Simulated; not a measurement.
# HgPd: one candidate structure

Aim: relax HgPd from this start, CoSn type (P6/mmm, No. 191), and see where it ends.

Program: an electronic-structure code. Level of theory: DFT PBE, scalar-relativistic, plane waves, PAW. These are calculated values, not measurements.

## 1. Starting point

Symmetry: P6/mmm, No. 191, hexagonal system. Conventional cell: a = 5.410 Å, b = 5.410 Å, c = 4.365 Å, α = 90.00°, β = 90.00°, γ = 120.00°. Hg (site symmetry mmm) has 6 Pd at 2.68 to 2.71 Å and 4 Hg at 2.71 Å as nearest neighbours. Around Pd (site symmetry 6/mmm) lie 6 Hg at 2.71 Å. Around Pd (site symmetry -6m2) lie 6 Hg at 2.68 Å.

Coordinates:

```xyz
6
Lattice="5.4100 0.0000 0.0000 -2.7050 4.6852 0.0000 0.0000 0.0000 4.3649" Properties=species:S:1:pos:R:3 pbc="T T T"
Hg    2.7050    0.0000    0.0000
Hg    1.3525    2.3426    0.0000
Hg   -1.3525    2.3426    0.0000
Pd    0.0000    0.0000    0.0000
Pd    0.0000    3.1235    2.1824
Pd    2.7050    1.5617    2.1824
```

## 2. A first look at the start

input.yaml reads:

```yaml
crystal:
  lattice:
    - [5.410013194, 0.0, 0.0]
    - [-2.705006597, 4.6852088608, 0.0]
    - [0.0, 0.0, 4.3648970088]
  atoms:
    - { symbol: Hg, position: [0.5, 0.0, 0.0] }
    - { symbol: Hg, position: [0.5, 0.5, 0.0] }
    - { symbol: Hg, position: [0.0, 0.5, 0.0] }
    - { symbol: Pd, position: [0.0, 0.0, 0.0] }
    - { symbol: Pd, position: [0.3333333333, 0.6666666667, 0.5] }
    - { symbol: Pd, position: [0.6666666667, 0.3333333333, 0.5] }
basis:
  ecutwfc: 420
kpoints:
  mp_grid: { grid: [6, 6, 4] }
hamiltonian:
  xc: pbe
scf:
  occupations: { method: gaussian, width: 0.1 }
  lower_state_search: "off"
output:
  forces: true
  stress: true
  eigenvalues: true
```

The run is started by

```console
dft run input.yaml --threads 1 --pin off --max-ram 2560MiB --backend cpu --events-out ev --progress --plain --runs-dir out
```

Log, shortened:

```text
[...]
SCF converged after 7 iterations
Free energy (F): -62356.453970 eV
[...]
E sigma→0 (E₀):  -62356.450243 eV
Entropy (-TS):   -0.007453 eV (-1.242 meV/atom)
Fermi energy:    17.586249 eV
[...]
--- Forces (eV/Å), atoms counted from 1 ---
  atom   1  Hg     0.00000000     0.00000000     0.00000000
  atom   2  Hg     0.00000000     0.00000000     0.00000000
  atom   3  Hg     0.00000000     0.00000000     0.00000000
  atom   4  Pd     0.00000000    -0.00000000     0.00000000
  atom   5  Pd     0.00000000    -0.00000000     0.00000000
  atom   6  Pd    -0.00000000     0.00000000     0.00000000
[...]
--- Stress (GPa, compression-positive) ---
       26.715232       0.000000       0.000000
        0.000000      26.715232       0.000000
        0.000000       0.000000      15.797378
  P = ⅓ Tr σ = 23.0759 GPa (230.759 kbar)
--- Band table (eV; the first three rows and the last of 21) ---
[...]
```

Wall time 13 s (1 thread of Arm Neoverse V1, shared host); peak memory 0.42 GiB.

Read-out: pressure 23.1 GPa, largest force 0.00 eV/Å, gap on this mesh none (metal). With stress or forces this large, a rough relaxation on a coarse mesh goes ahead of the careful one.

(Continued in part 2 of 4.)
